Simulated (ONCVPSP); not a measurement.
# An ONCV potential for Sm, from input to tests

Aim: build the potential from the settings below, then test how well it stands in for the atom: other configurations, scattering, ghost states and the plane-wave cutoff that it needs.

Method: ONCVPSP 4.0.1, PBE, scalar-relativistic.

### 1 Starting point

The settings as typed:

```json
{"element": "samarium (Sm, Z = 62)", "type": "optimised norm-conserving Vanderbilt (ONCV)", "frozen core": "[Kr] 4d10", "valence charge": "16", "reference configuration": "4f6 5s2 5p6 6s1.5 (charge +0.5)", "partial waves": "5s+6s: rc 2.30 bohr, ncon 5, nbas 10, qcut 5.2 1/bohr, 2 projectors; 5p: rc 2.60 bohr, ncon 4, nbas 7, qcut 5.9 1/bohr, 2 projectors, debl 0.3 Ha; d scattering state at 0.02 Ha: rc 1.95 bohr, ncon 3, nbas 8, qcut 4.3 1/bohr, 3 projectors, debl 2 Ha; 4f: rc 1.30 bohr, ncon 4, nbas 9, qcut 11.8 1/bohr, 1 projector", "local potential": "polynomial inside 1.25 bohr (lpopt 5, dvloc0 -1 Ha)", "core correction": "polynomial model core, fcfact 0.55"}
```

The nodes and maxima of the atom's own shells, from an earlier all-electron run, set the scale for the radii.

All-electron outer shells of the reference configuration (PBE, scalar-relativistic, ld1.x):

```
shell  level (eV)  outermost node (bohr)  outermost maximum (bohr)
   5s      -46.20                   0.69                      1.27
   5p      -26.16                   0.73                      1.43
   6s       -5.92                   1.70                      3.57
   4f       -5.37                      –                      0.61
   5d       -4.31                   0.84                      2.14
   6p       -3.17                   2.04                      4.64
```

### 2 The generation run

Contents of Sm.dat:

```
# ATOM AND REFERENCE CONFIGURATION
# atsym  z   nc   nv     iexc    psfile
  Sm 62.00    9    4        4      upf
#
#   n    l    f
    1    0    2.00
    2    0    2.00
    2    1    6.00
    3    0    2.00
    3    1    6.00
    3    2   10.00
    4    0    2.00
    4    1    6.00
    4    2   10.00
    4    3    6.00
    5    0    2.00
    5    1    6.00
    6    0    1.50
#
# PSEUDOPOTENTIAL AND OPTIMIZATION
# lmax
    3
#
#   l,   rc,      ep,       ncon, nbas, qcut
    0    2.30    0.00    5   10    5.20
    1    2.60    0.00    4    7    5.90
    2    1.95    0.02    3    8    4.30
    3    1.30    0.00    4    9   11.80
#
# LOCAL POTENTIAL
# lloc, lpopt,  rc(5),   dvloc0
    4    5    1.25   -1.00
#
# VANDERBILT-KLEINMAN-BYLANDER PROJECTORs
# l, nproj, debl
    0    2    1.10
    1    2    0.30
    2    3    2.00
    3    1    0.60
#
# MODEL CORE CHARGE
# icmod, fcfact, rcfact
    1    0.55    0.00
#
# LOG DERIVATIVE ANALYSIS
# epsh1, epsh2, depsh
   -3.00    5.00    0.02
#
# OUTPUT GRID
# rlmax, drl
    6.00    0.01
#
# TEST CONFIGURATIONS
# ncnf
    4
# nvcnf
#   n    l    f
    4
    4    3    6.00
    5    0    2.00
    5    1    6.00
    6    0    2.00
#
    4
    4    3    6.00
    5    0    2.00
    5    1    6.00
    6    0    1.00
#
    4
    4    3    6.00
    5    0    2.00
    5    1    6.00
    6    0    0.00
#
    5
    4    3    6.00
    5    0    2.00
    5    1    6.00
    6    0    0.00
    6    1    1.00
#
```

Launch:

```sh
$ oncvpsp.x < Sm.dat > Sm.out
```

What the program wrote to Sm.out (without the consistency checks and plot data):

```text
ONCVPSP  (Optimized Norm-Conservinng Vanderbilt PSeudopotential)
scalar-relativistic version 4.0.1

#   n    l    f        energy (Ha)
    1    0    2.00    -1.7155746E+03
    2    0    2.00    -2.8042898E+02
    2    1    6.00    -2.5014840E+02
    3    0    2.00    -6.1523467E+01
    3    1    6.00    -5.2059068E+01
    3    2   10.00    -3.9252946E+01
    4    0    2.00    -1.2310115E+01
    4    1    6.00    -9.2006137E+00
    4    2   10.00    -4.8396939E+00
    4    3    6.00    -1.9742841E-01
    5    0    2.00    -1.6978906E+00
    5    1    6.00    -9.6135611E-01
    6    0    1.50    -2.1768126E-01

Reference configufation results
  iterations    35
  all-electron total energy (Ha)   -1.04271256D+04

Begin loop to  construct optimized pseudo wave functions
and semi-local pseudopoentials for all angular momenta

Calculating optimized projector #   1

 for l=   0

    Fraction of norm inside rc  0.954320
    Optimizing pswf for qcut=   5.20 a_B^-1,  ecut=  13.53 Ha
    Residual kinetic energy error=  2.64D-05 Ha

    Energy error per electron        Cutoff
         Ha          eV             Ha
         0.01000     0.27211        7.61
         0.00100     0.02721       10.33
         0.00010     0.00272       12.24
         0.00001     0.00027       27.59

Calculating optimized projector #   2

 for l=   0

    Fraction of norm inside rc  0.067536
    Optimizing pswf for qcut=   5.20 a_B^-1,  ecut=  13.53 Ha
    Residual kinetic energy error=  1.49D-05 Ha

    Energy error per electron        Cutoff
         Ha          eV             Ha
         0.01000     0.27211        5.02
         0.00100     0.02721        9.18
         0.00010     0.00272       11.69
         0.00001     0.00027       14.78

WARNING wellstate: negative energy specified for n= 6 l=  1
WARNING scattering state with energy  0.25000000
WARNING will be used for the first projector

   Wellstate for l =  1  n =  7
     eigenvalue =   0.2500
     asymptotic potential =   0.7500
     half-point radius =  8.7623

Calculating optimized projector #   1

 for l=   1

    Fraction of norm inside rc  0.931353
    Optimizing pswf for qcut=   5.90 a_B^-1,  ecut=  17.42 Ha
    Residual kinetic energy error=  3.10D-08 Ha

    Energy error per electron        Cutoff
         Ha          eV             Ha
         0.01000     0.27211        4.77
         0.00100     0.02721        6.27
         0.00010     0.00272        7.49
         0.00001     0.00027       11.28

Calculating optimized projector #   2

 for l=   1

    Fraction of norm inside rc  0.071084
    Optimizing pswf for qcut=   5.90 a_B^-1,  ecut=  17.42 Ha
    Residual kinetic energy error=  1.13D-07 Ha

    Energy error per electron        Cutoff
         Ha          eV             Ha
         0.01000     0.27211        3.74
         0.00100     0.02721        5.31
         0.00010     0.00272        8.27
         0.00001     0.00027       13.06

WARNING wellstate: moderately localized bound state found for n= 5 l=  2
WARNING scattering state with energy  0.05000000
WARNING will be used for the first projector

   Wellstate for l =  2  n =  6
     eigenvalue =   0.0500
     asymptotic potential =   0.5500
     half-point radius = 13.3423

   Wellstate for l =  2  n =  7
     eigenvalue =   2.0500
     asymptotic potential =   2.5500
     half-point radius =  4.0600

   Wellstate for l =  2  n =  8
     eigenvalue =   4.0500
     asymptotic potential =   4.5500
     half-point radius =  3.8739

Calculating optimized projector #   1

 for l=   2

    Fraction of norm inside rc  0.074938
    Optimizing pswf for qcut=   4.30 a_B^-1,  ecut=   9.23 Ha
    Residual kinetic energy error=  2.30D-05 Ha

    Energy error per electron        Cutoff
         Ha          eV             Ha
         0.01000     0.27211        4.17
         0.00100     0.02721        6.34
         0.00010     0.00272        8.27
         0.00001     0.00027        9.99

Calculating optimized projector #   2

 for l=   2

    Fraction of norm inside rc  0.116017
    Optimizing pswf for qcut=   4.30 a_B^-1,  ecut=   9.23 Ha
    Residual kinetic energy error=  6.40D-04 Ha

    Energy error per electron        Cutoff
         Ha          eV             Ha
         0.01000     0.27211        6.85
         0.00100     0.02721        8.85
         0.00010     0.00272       11.58
         0.00001     0.00027       18.40

Calculating optimized projector #   3

 for l=   2

    Fraction of norm inside rc  0.091299
    Optimizing pswf for qcut=   4.30 a_B^-1,  ecut=   9.23 Ha
    Residual kinetic energy error=  2.92D-03 Ha

    Energy error per electron        Cutoff
         Ha          eV             Ha
         0.01000     0.27211        8.52
         0.00100     0.02721        9.68
         0.00010     0.00272       13.51
         0.00001     0.00027      101.45

Calculating optimized projector #   1

 for l=   3

    Fraction of norm inside rc  0.772359
    Optimizing pswf for qcut=  11.81 a_B^-1,  ecut=  69.79 Ha
    Residual kinetic energy error=  2.47D-04 Ha

    Energy error per electron        Cutoff
         Ha          eV             Ha
         0.01000     0.27211       57.50
         0.00100     0.02721       64.91
         0.00010     0.00272      116.73
         0.00001     0.00027      335.24

Construct Vanderbilt / Kleinmman-Bylander projectors

B matrix Hermiticity error, ll=   0
   1   2    1.1287E-04

  Orthonormal projector coefficients  1.0957E+01  1.1987E+00

B matrix Hermiticity error, ll=   1
   1   2   -7.1437E-05

  Orthonormal projector coefficients  7.2809E+00  6.5208E-01

B matrix Hermiticity error, ll=   2
   1   2    6.8978E-05
   1   3   -1.1481E-04
   2   3    1.2504E-04

  Orthonormal projector coefficients  7.0993E+00  1.8218E+00  3.8419E-01

Model core correction analysis
  based on d2Exc/dn_idn_j

d2excae - all-electron derivatives

   -1.792261D-02   -1.288615D-02   -9.895515D-03   -9.989482D-04
   -1.287251D-02   -2.565622D-02   -2.226257D-02   -1.416460D-03
   -9.882679D-03   -2.229520D-02   -2.233286D-02   -1.509766D-03
   -1.096225D-03   -1.613689D-03   -1.933194D-03   -7.110242D-04

d2excps - pseudofunction derivatives with no core correction

   -4.337797D-02   -2.194505D-02   -1.519933D-02   -1.849195D-03
   -2.193208D-02   -2.595036D-02   -2.273309D-02   -1.482172D-03
   -1.518680D-02   -2.276594D-02   -2.238439D-02   -1.625744D-03
   -1.947022D-03   -1.680295D-03   -2.051148D-03   -7.292841D-04

rms 2nd derivative error    7.375613E-03

Polynomial model core charge

d2excps - pseudofunction derivatives with core correction

   -2.230021D-02   -1.502006D-02   -1.167005D-02   -1.155606D-03
   -1.500652D-02   -2.222411D-02   -2.042558D-02   -1.154906D-03
   -1.165728D-02   -2.045816D-02   -2.092979D-02   -1.427930D-03
   -1.252896D-03   -1.352110D-03   -1.851337D-03   -6.964657D-04

rms 2nd derivative error    1.858527E-03

Pseudoatom total energy  -81.013015

Diagnostic tests using Vanderbilt-Kleinman-Bylander pseudopotentials
  1 or more projectors used as specified by nproj input data

   l    rcore       rmatch      e in        delta e   norm test  slope test

   0   2.3032327   2.3731639  -1.6978906  -0.0000007   1.0000806   1.0000736
   0   2.3032327   2.3731639  -0.2176813   0.0000014   1.0000191   1.0000135

   1   2.6115324   2.6908242  -0.9613561  -0.0000001   1.0000808   1.0000812
   1   2.6115324   2.6908242   0.2500000   0.0000054   1.0001337   1.0001337

   2   1.9597124   2.0192135   0.0500000   0.0000088   1.0000994   1.0000994
   2   1.9597124   2.0192135   2.0500000  -0.0000016   1.0002879   1.0002879
   2   1.9597124   2.0192135   4.0500000   0.0002969   1.0002155   1.0002155

   3   1.3047571   1.3443723  -0.1974284   0.0000105   1.0000114   0.9999860

 Testing for bound ghosts
   n   l    E NL Schr. Eq   E Basis Diag.   E Cutoff

   1   0       -1.697891       -1.697891     84.77
       0                       -0.927683     84.77  WARNING - GHOST(-)
   2   0       -0.217680       -0.195285     84.77

   2   1       -0.961356       -0.961349     32.87

   3   2       -0.158529       -0.138555    115.19

   4   3       -0.197418       -0.192625    228.34

 Testing for highly-localized positive-energy ghosts
       l    <radius>/rc     E Basis Diag.   E Cutoff

       1        0.716573        3.354973     32.87  WARNING - GHOST(+)

Test configuration 0

   n   l     f        eae           eps        diff
   1   0  2.0000-1715.57458187
   2   0  2.0000 -280.42897737
   2   1  6.0000 -250.14839713
   3   0  2.0000  -61.52346690
   3   1  6.0000  -52.05906846
   3   2 10.0000  -39.25294587
   4   0  2.0000  -12.31011525
   4   1  6.0000   -9.20061373
   4   2 10.0000   -4.83969385
   4   3  6.0000   -0.19742841   -0.19741795    1.05D-05
   5   0  2.0000   -1.69789065   -1.69789135   -6.97D-07
   5   1  6.0000   -0.96135611   -0.96135617   -6.49D-08
   6   0  1.5000   -0.21768126   -0.21767989    1.36D-06

    Total energies and differences
      AE_ref= -1.04271256D+04  AE_tst= -1.04271256D+04  dif=  0.00D+00
      PS_ref= -8.10130149D+01  PS_tst= -8.10130149D+01  dif=  2.20D-11
      PSP excitation error= -2.20D-11

Test configuration 1

   n   l     f        eae           eps        diff
   1   0  2.0000-1715.46762353
   2   0  2.0000 -280.32244389
   2   1  6.0000 -250.04180156
   3   0  2.0000  -61.41751863
   3   1  6.0000  -51.95310750
   3   2 10.0000  -39.14693041
   4   0  2.0000  -12.20393379
   4   1  6.0000   -9.09434452
   4   2 10.0000   -4.73328547
   4   3  6.0000   -0.09079766   -0.09065276    1.45D-04
   5   0  2.0000   -1.59012970   -1.59026453   -1.35D-04
   5   1  6.0000   -0.85372802   -0.85383522   -1.07D-04
   6   0  2.0000   -0.13165857   -0.13167285   -1.43D-05

    Total energies and differences
      AE_ref= -1.04271256D+04  AE_tst= -1.04272129D+04  dif= -8.74D-02
      PS_ref= -8.10130149D+01  PS_tst= -8.11000885D+01  dif= -8.71D-02
      PSP excitation error= -2.81D-04

Test configuration 2

   n   l     f        eae           eps        diff
   1   0  2.0000-1715.69265027
   2   0  2.0000 -280.54641740
   2   1  6.0000 -250.26591264
   3   0  2.0000  -61.64014715
   3   1  6.0000  -52.17576397
   3   2 10.0000  -39.36971079
   4   0  2.0000  -12.42706189
   4   1  6.0000   -9.31766422
   4   2 10.0000   -4.95690466
   4   3  6.0000   -0.31476968   -0.31497057   -2.01D-04
   5   0  2.0000   -1.81649468   -1.81636031    1.34D-04
   5   1  6.0000   -1.07952524   -1.07940882    1.16D-04
   6   0  1.0000   -0.30941415   -0.30939510    1.91D-05

    Total energies and differences
      AE_ref= -1.04271256D+04  AE_tst= -1.04269940D+04  dif=  1.32D-01
      PS_ref= -8.10130149D+01  PS_tst= -8.08814661D+01  dif=  1.32D-01
      PSP excitation error=  6.01D-05

Test configuration 3

   n   l     f        eae           eps        diff
   1   0  2.0000-1715.95786761
   2   0  2.0000 -280.80988781
   2   1  6.0000 -250.52957424
   3   0  2.0000  -61.90160557
   3   1  6.0000  -52.43726111
   3   2 10.0000  -39.63139218
   4   0  2.0000  -12.68914966
   4   1  6.0000   -9.58000331
   4   2 10.0000   -5.21961853
   4   3  6.0000   -0.57733945   -0.57815929   -8.20D-04
   5   0  2.0000   -2.08170370   -2.08125804    4.46D-04
   5   1  6.0000   -1.34253373   -1.34211236    4.21D-04

    Total energies and differences
      AE_ref= -1.04271256D+04  AE_tst= -1.04265864D+04  dif=  5.39D-01
      PS_ref= -8.10130149D+01  PS_tst= -8.04738679D+01  dif=  5.39D-01
      PSP excitation error=  1.21D-05

Test configuration 4

   n   l     f        eae           eps        diff
   1   0  2.0000-1715.73730690
   2   0  2.0000 -280.59060053
   2   1  6.0000 -250.31011413
   3   0  2.0000  -61.68374086
   3   1  6.0000  -52.21936566
   3   2 10.0000  -39.41338238
   4   0  2.0000  -12.47104399
   4   1  6.0000   -9.36174380
   4   2 10.0000   -5.00113711
   4   3  6.0000   -0.35905547   -0.35957546   -5.20D-04
   5   0  2.0000   -1.86230722   -1.86196046    3.47D-04
   5   1  6.0000   -1.12430619   -1.12393108    3.75D-04
   6   1  1.0000   -0.21925703   -0.21923730    1.97D-05

    Total energies and differences
      AE_ref= -1.04271256D+04  AE_tst= -1.04268789D+04  dif=  2.47D-01
      PS_ref= -8.10130149D+01  PS_tst= -8.07663949D+01  dif=  2.47D-01
      PSP excitation error=  6.08D-05
```

It took 8.6 s on 1 thread of Intel Xeon Platinum 8488C, shared host.

The projector energies used in the p channel were -0.961, 0.250 Ha; the program set a typed value aside. The projector energies used in the d channel were 0.050, 2.050, 4.050 Ha; the program set a typed value aside.

All-electron and pseudo partial waves u(r) = r·R(r), from the program's wave files:

```csv
r (bohr),5s AE,5s PS,5p AE,5p PS
0.130,0.1485,0.0929,0.1760,0.0187
0.260,0.1473,0.1917,0.1227,0.0728
0.390,-0.4395,0.3001,-0.3480,0.1573
0.520,-0.4793,0.4175,-0.4399,0.2641
0.650,-0.1210,0.5400,-0.2140,0.3834
0.780,0.3134,0.6598,0.1155,0.5045
0.910,0.6603,0.7667,0.4194,0.6174
1.040,0.8778,0.8494,0.6485,0.7133
1.170,0.9794,0.8995,0.7966,0.7857
1.300,0.9943,0.9134,0.8744,0.8310
1.430,0.9515,0.8923,0.8975,0.8486
1.560,0.8747,0.8409,0.8814,0.8403
1.690,0.7814,0.7667,0.8392,0.8102
1.820,0.6833,0.6788,0.7811,0.7634
1.950,0.5879,0.5871,0.7147,0.7054
2.080,0.4995,0.4994,0.6454,0.6413
2.210,0.4201,0.4201,0.5769,0.5755
2.340,0.3506,0.3506,0.5115,0.5111
2.470,0.2907,0.2907,0.4505,0.4504
2.600,0.2398,0.2397,0.3947,0.3946
2.730,0.1969,0.1969,0.3443,0.3443
2.860,0.1611,0.1611,0.2992,0.2992
2.990,0.1314,0.1314,0.2593,0.2593
3.120,0.1069,0.1069,0.2241,0.2241
3.250,0.0868,0.0868,0.1934,0.1933
3.380,0.0703,0.0703,0.1665,0.1665
```

Densities times 4π (e/bohr³); a dash where the program caps the true core:

```csv
r (bohr),pseudo valence,true core,model core
0.130,1.241,–,113
0.390,8.233,–,97.18
0.650,21.1,79.46,53.08
0.910,12.09,14.84,14.41
1.170,6.172,2.231,2.231
1.430,3.83,0.3305,0.3305
1.690,2.204,0.05026,0.05026
1.950,1.171,0.007882,0.007882
2.210,0.6026,0.001269,0.001269
2.470,0.3172,0.0002089,0.0002089
2.730,0.179,3.502e-05,3.502e-05
2.990,0.1109,5.964e-06,5.964e-06
3.250,0.07519,1.044e-06,1.044e-06
```

### 3 Transferability, from the output's test configurations

4 tests are set aside: for configurations with 4f electrons this program's all-electron energy can differ from that of ld1.x by tens of meV, so the printed difference can't be read as the potential's error alone.

### 4 Does it scatter like the atom?

Taken from the files of the generation run. The phase is arctan(r·R′/R) of the radial function R, unwrapped, with energies in Ha. A pole is an energy at which the radial function vanishes at the test radius. The pseudo phase is shifted by a multiple of π to meet the all-electron one at the reference energy. Levels narrower than the energy grid can be missing from the poles. The last column is the largest difference on the grid between −0.5 and +0.5 Ha.

```tsv
channel	radius (bohr)	reference (Ha)	poles AE	poles PS	window around the reference with phases within 0.05 rad (Ha)	largest difference near zero (rad)
s	2.33	-0.22	-1.49, 3.29	-1.49, -0.92, 3.28	above -0.9	0.001
p	2.64	-0.96	-0.77, 2.78	-0.77, 2.60, 3.73	below 2.9	0.000
d	1.98	0.05	1.78	1.78	the whole range	0.000
f	1.32	-0.20	0.62	0.67	below 1.6	0.007
```

Phases (rad) along the scan:

```csv
E (Ha),f AE,f PS,p AE,p PS
-2.98,1.125,1.134,1.359,1.358
-2.54,1.062,1.075,1.327,1.327
-2.10,0.966,0.983,1.273,1.273
-1.66,0.801,0.825,1.151,1.151
-1.22,0.464,0.497,0.274,0.273
-0.78,-0.249,-0.224,-1.562,-1.562
-0.34,-0.991,-0.990,-1.801,-1.801
0.10,-1.358,-1.355,-2.057,-2.057
0.54,-1.546,-1.535,-2.899,-2.899
0.98,-1.670,-1.646,-4.136,-4.138
1.42,-1.771,-1.730,-4.464,-4.467
1.86,-1.871,-1.804,-4.588,-4.593
2.30,-1.985,-1.878,-4.658,-4.668
2.74,-2.137,-1.959,-4.708,-4.735
3.18,-2.363,-2.057,-4.753,-5.004
3.62,-2.718,-2.183,-4.803,-7.827
4.06,-3.212,-2.356,-4.875,-7.908
4.50,-3.680,-2.602,-5.022,-7.975
4.94,-3.996,-2.935,-5.652,-8.084
```

### 5 Plane-wave cutoff and ghosts

From the same output: the cutoffs (Ha) at which the residual kinetic energy of the hardest occupied pseudo-wave falls to 1 and 0.1 mHa per electron are 65 Ha and 117 Ha.

The program's own ghost test: GHOST(-) flagged for s at -25.2 eV; GHOST(+) flagged for p at 91.3 eV.

Cutoff (Ha) at which the first wave of each channel reaches a given error (Ha per electron):

```csv
error,s,p,d,f
1.0e-02,7.6,4.8,4.2,57.5
3.2e-03,9.0,5.5,5.3,61.3
1.0e-03,10.3,6.3,6.3,64.9
3.2e-04,11.3,6.9,7.3,69.9
1.0e-04,12.2,7.5,8.3,116.7
3.2e-05,14.2,8.8,9.1,202.3
1.0e-05,27.6,11.3,10.0,335.2
```

### 6 Summary of results

| quantity | value |
| --- | --- |
| cutoffs for 1 and 0.1 mHa per electron, occupied waves | 65 Ha and 117 Ha |
| bound ghosts | s at -25.24 eV |
| GHOST(+) flags | p at 91 eV |
| largest phase difference near zero energy, channels read | 0.007 rad |
| rms error of d²Exc/dn², without and with the model core | 7.38 and 1.86 mHa |
| projector energies reset by the program | p: -0.961, 0.250 Ha; d: 0.050, 2.050, 4.050 Ha |

**Reading.** A bound ghost (s) makes it unfit for use: electrons can fall into a state that the atom doesn't have. By its cutoff, 65 Ha for the looser tolerance, it is hard. At the looser tolerance the 4f wave is the slowest; 5s needs 10 Ha. Near zero energy the phases of the channels with partial waves agree within 0.007 rad. The pseudo curves have a pole with no partner nearby in the atom's: s at -0.92 Ha. The program also flags highly localised states, GHOST(+) (p). These are tests on the free atom; a crystal test is still owed.
